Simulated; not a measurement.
# C3H7BS: vertical spin-state energies in Python

Which spin state of C3H7BS lies lowest at this geometry? The task is vertical spin-state energies, for C3H7BS. SMILES: B/C=C/SC.

All numbers are computed with the Python package of the program. Level of theory: CAM-B3LYP/cc-pVDZ.

### Step 1. The structure

Bond lengths: B1–C2 1.566 Å, C2–C3 1.336 Å, C3–S4 1.795 Å, S4–C5 1.819 Å, B1–H6 1.182 Å, B1–H7 1.181 Å, C2–H8 1.086 Å, C3–H9 1.087 Å, C5–H10 1.110 Å, C5–H11 1.109 Å, C5–H12 1.110 Å. Angles (14 of 16 angles, heavy atoms first): B1–C2–C3 121.4°, C2–C3–S4 120.4°, C3–S4–C5 93.7°, B1–C2–H8 118.5°, C3–C2–H8 120.1°, C2–B1–H6 120.7°, C2–B1–H7 119.8°, C2–C3–H9 121.0°, S4–C3–H9 118.6°, S4–C5–H10 110.1°, S4–C5–H11 109.1°, S4–C5–H12 110.1°, H6–B1–H7 119.5°, H10–C5–H11 108.9°.

The script holds or builds the structure itself.

### Step 2. Script

spin_c3h7bs.py reads:

```python
"""Vertical spin-state energies of C3H7BS."""

import dft

GEOMETRY = """
B     2.28610    0.49460    0.81330
C     1.00330   -0.36590    0.55410
C     0.39830   -0.37260   -0.63750
S    -1.06950   -1.37100   -0.90540
C    -2.20850   -0.02480   -0.45830
H     2.74950    1.16040   -0.04650
H     2.79700    0.48100    1.87820
H     0.60650   -0.96260    1.36950
H     0.78450    0.21660   -1.46500
H    -2.03190    0.29110    0.59120
H    -3.25270   -0.38640   -0.55410
H    -2.06260    0.83950   -1.13970
"""

c3h7bs = dft.Crystal.molecule()
for line in GEOMETRY.strip().splitlines():
    symbol, *xyz = line.split()
    c3h7bs = c3h7bs.atom(symbol, [float(v) for v in xyz])

setup = (
    c3h7bs.calculation()
    .basis(gaussian="cc-pVDZ")
    .functional("CAM-B3LYP")
)
found = {}
for unpaired in [0, 2, 4]:
    r = setup.spin("collinear", total=unpaired).run().report
    s = unpaired / 2
    found[unpaired] = r["free_energy_ev"]
    print(f"2S+1 = {unpaired + 1}: E = {found[unpaired]:.5f} eV, <S^2> = {abs(r['mean_field']['state']['spin_squared']):.3f} (pure state {s * (s + 1):.2f})")
lowest = min(found, key=found.get)
for unpaired, e in found.items():
    print(f"multiplicity {unpaired + 1}: {96.485332 * (e - found[lowest]):.1f} kJ/mol above the lowest")
```

### Step 3. The run

Run with:

```console
$ python spin_c3h7bs.py
```

Output:

```text
2S+1 = 1: E = -14733.19720 eV, <S^2> = 0.000 (pure state 0.00)
2S+1 = 3: E = -14729.65417 eV, <S^2> = 2.006 (pure state 2.00)
2S+1 = 5: E = -14724.26700 eV, <S^2> = 6.010 (pure state 6.00)
multiplicity 1: 0.0 kJ/mol above the lowest
multiplicity 3: 341.9 kJ/mol above the lowest
multiplicity 5: 861.6 kJ/mol above the lowest
```

Wall time 38 s (1 thread of Arm Neoverse V2, shared host); peak memory 0.41 GiB.

### Step 4. The engine's runs

The 3 runs, in the order started:

```csv
run,2S+1,energy from run 1 (eV),<S²>,SCF cycles,CPU time (s)
1,1,0.0000,0.00,18,6.5
2,3,3.5430,2.01,62,20
3,5,8.9302,6.01,43,11
```

### Step 5. Summary of results

| quantity | value |
| --- | --- |
| runs compared | 3 |
| lowest | run 1 (2S+1 = 1) |
| next above it by | 3.543 eV |

In order: multiplicity 1 (+0.00 eV), multiplicity 3 (+3.54 eV) and multiplicity 5 (+8.93 eV), all at the one geometry. The geometry is a force-field or estimated start, not a minimum of this method, and the basis set is short of its limit. All parts are taken at fixed geometry, without zero-point energy.
